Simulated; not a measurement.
# TeAs3F: one candidate of a structure search, part 2 of 2

The task: take a trial cell of TeAs3F to zero force and stress.

DFT PBE, scalar-relativistic, plane waves, PAW. Earlier steps stand in the parts before.

## (4) Full relaxation

The end of the coarse run is made exact in the group found at a tolerance of 0.06 Å and reduced to its primitive cell.

input.yaml reads:

```yaml
crystal:
  lattice:
    - [5.350972982, 0.0, 0.0]
    - [0.0, 5.350972982, 0.0]
    - [0.0, 0.0, 5.350972982]
  atoms:
    - { symbol: Te, position: [0.5, 0.5, 0.5] }
    - { symbol: As, position: [0.0, 0.5, 0.5] }
    - { symbol: As, position: [0.5, 0.0, 0.5] }
    - { symbol: As, position: [0.5, 0.5, 0.0] }
    - { symbol: F, position: [0.0, 0.0, 0.0] }
basis:
  ecutwfc: 420
kpoints:
  mp_grid: { grid: [8, 8, 8] }
hamiltonian:
  xc: pbe
scf:
  occupations: { method: gaussian, width: 0.1 }
output:
  forces: true
  stress: true
  eigenvalues: true
  write_density: true
  write_potential: true
  elf: true
  volumetric_format: npy
relax:
  adjacent_minimum: "off"
  f_tol: 0.01
  max_steps: 80
  cell: { stress_tol: 0.05 }
```

Run with:

```console
dft run input.yaml --threads 1 --pin off --max-ram 2560MiB --backend cpu --events-out ev --progress --plain --runs-dir out
```

Log (excerpt; [...] marks lines left out):

```text
Warning: RAYON_NUM_THREADS=1 ignored (pool sized by the plan → 1); use --threads N
[...]
Pseudopotentials: kind: paw
Pseudopotential: Te, paw, valence charge 16, recommended cutoff 420 eV (normal), Te.paw
Pseudopotential: As, paw, valence charge 15, recommended cutoff 420 eV (normal), As.paw
Pseudopotential: F, paw, valence charge 7, recommended cutoff 420 eV (normal), F.paw
Functional definition: PBE
[...]
Crystal: 5 atoms, lattice volume = 153.214 Å³
Basis set: ecut = 420 eV, 2945 PW (Γ), exchange–correlation on 72×72×72 points (8 copies of the dense FFT grid, shifted against one another)
Bands: 41, of which v1, the nominal top of the filled ones, is band 34 counted from 1 (33 counted from 0)
Symmetry: 48 space group operations
Space group: Pm-3m (ITA 221), of the structure as read, at distance tolerance 5.4e-5 Å
k-points: 35 of 512
[...]
  P = ⅓ Tr σ = 0.0113 GPa (0.113 kbar)
--- Band table (eV; the first three rows and the last of 35) ---
[...]
--- Relaxed structure (2 steps of the walk, 2 accepted, 1 SCFs on fresh bases) ---
  F+E_penalty+E_count = -22349.40965736 eV   max|allowed force component| = 4.649e-29 eV/Å   (the final SCF, on the basis selected at the relaxed cell)
  cell:  # Å, volume = 152.0676 Å³
    - [5.337594918374947, 1.2839532962581572e-34, -3.209883240645393e-35]
    - [1.2839532962581572e-34, 5.337594918374947, -3.209883240645393e-35]
    - [2.246918268451775e-34, -3.209883240645393e-35, 5.337594918374947]
  atoms:
    - { symbol: Te, position: [0.49999999999999994, 0.49999999999999994, 0.49999999999999994] }
    - { symbol: As, position: [8.248199852128157e-37, 0.49999999999999994, 0.49999999999999994] }
    - { symbol: As, position: [0.49999999999999994, -3.3625473828988582e-37, 0.49999999999999994] }
    - { symbol: As, position: [0.49999999999999994, 0.49999999999999994, 4.6864771887104556e-39] }
    - { symbol: F, position: [-3.4679931196447925e-37, 3.1985206812940144e-37, 5.155124907580097e-38] }
```

Run time: 96 s. Hardware: 1 thread of Arm Neoverse N1, shared host; peak memory 0.49 GiB.

The steps of the relaxation:

| step | E - E(step 1) (eV/cell) | largest force component (eV/Å) | pressure (GPa) | volume (Å³) |
| --- | --- | --- | --- | --- |
| 1 | 0.0000 | 0.0000 | -0.24 | 153.21 |
| 2 | -0.0015 | 0.0000 | 0.02 | 152.07 |
| 3 | -0.0009 | 0.0000 | 0.01 | 152.07 |

Step 1 is the start. Step 3 repeats the geometry before it on a plane-wave basis chosen anew for that cell, so its energy need not be comparable with the rows above.

|  | before | after | change |
| --- | --- | --- | --- |
| a (Å) | 5.351 | 5.338 | -0.3 % |
| b (Å) | 5.351 | 5.338 | -0.3 % |
| c (Å) | 5.351 | 5.338 | -0.3 % |
| volume (Å³/atom) | 30.64 | 30.41 | -0.7 % |
| shortest distance (Å) | 2.675 | 2.669 | -0.3 % |
| space group (0.01 Å) | Pm-3m | Pm-3m | same |

The run keeps the 48 symmetry operations of the start, so it could not have lowered the symmetry.

Density in a lattice plane of the grid's cell (edges 5.34 and 5.34 Å, at 0.500 of the third edge), which holds Te and As.

Ten even steps from ' ' (0.01 e/Å³) to '@' (29.34 e/Å³):
```
                    ..==**==..                  
                      ......                    
                                                
                                                
                                                
                                                
                                                
....                  ......                  ..
**==..              ..--==--..              ..==
@@##::              ::==++==::              ::##
**==..              ..--==--..              ..==
....                  ......                  ..
                                                
                                                
                                                
                                                
                                                
                      ......                    
                    ..==**==..                  
                    ::##@@##::                  
```
Columns run along the first of these edges and rows up along the second, over one cell in 24 and 20 even steps from the bottom left corner. Atoms in the plane (fractional): Te at (0.50, 0.50), As at (0.00, 0.50), As at (0.50, 0.00).

ELF in the same plane.

Ten even steps from '0' (0.01) to '9' (0.72):
```
000136899864346899863100
000024789986668998742000
221112467888888876421112
654211235677777653211245
997532234567776543223579
999853346677777664335899
999875566666566666557899
678876676643234667667887
346877776520002567777864
435787776410101467778753
346877776520002567777864
678876676643234667667887
999875566666566666557899
999853346677777664335899
997532234567776543223579
654211235677777653211245
221112467888888876421112
000024789986668998742000
000136899864346899863100
000137999853435899973100
```
Columns run along the first of these edges and rows up along the second, over one cell in 24 and 20 even steps from the bottom left corner. Atoms in the plane (fractional): Te at (0.50, 0.50), As at (0.00, 0.50), As at (0.50, 0.00).

Both are smooth fields of the valence electrons: close to the nuclei they are not physical.

The highest ELF values outside the cores: 0.81 in the shell around F, 0.6 Å from F; 0.72 beside As, off the lines to its neighbours, 1.1 Å from As; 0.55 on the Te–As line, 1.3 Å from Te.

## (5) Summary of results

The summary covers parts 1 to 2. Changes of volume or cell count from the first structure of part 1.

| quantity | value |
| --- | --- |
| symmetry at the end (tolerance 0.05 Å) | space group Pm-3m (No. 221) |
| conventional cell | a = 5.338 Å, b = 5.338 Å, c = 5.338 Å, α = 90.00°, β = 90.00°, γ = 90.00° |
| volume | 30.41 Å³/atom |
| energy over the elements (uncorrected; H, N, O, F and Cl as molecules) | +0.91 eV/atom |
| gap on the mesh | none (metal) |

**Reading.** The space group Pm-3m (No. 221) is kept, and the volume per atom grows by 12.0 % from the first guess. With a positive formation energy it can't be a ground state. No finished test with a distortion of lower symmetry is shown, so the end may be a saddle point. Spin-orbit coupling is left out for Te.
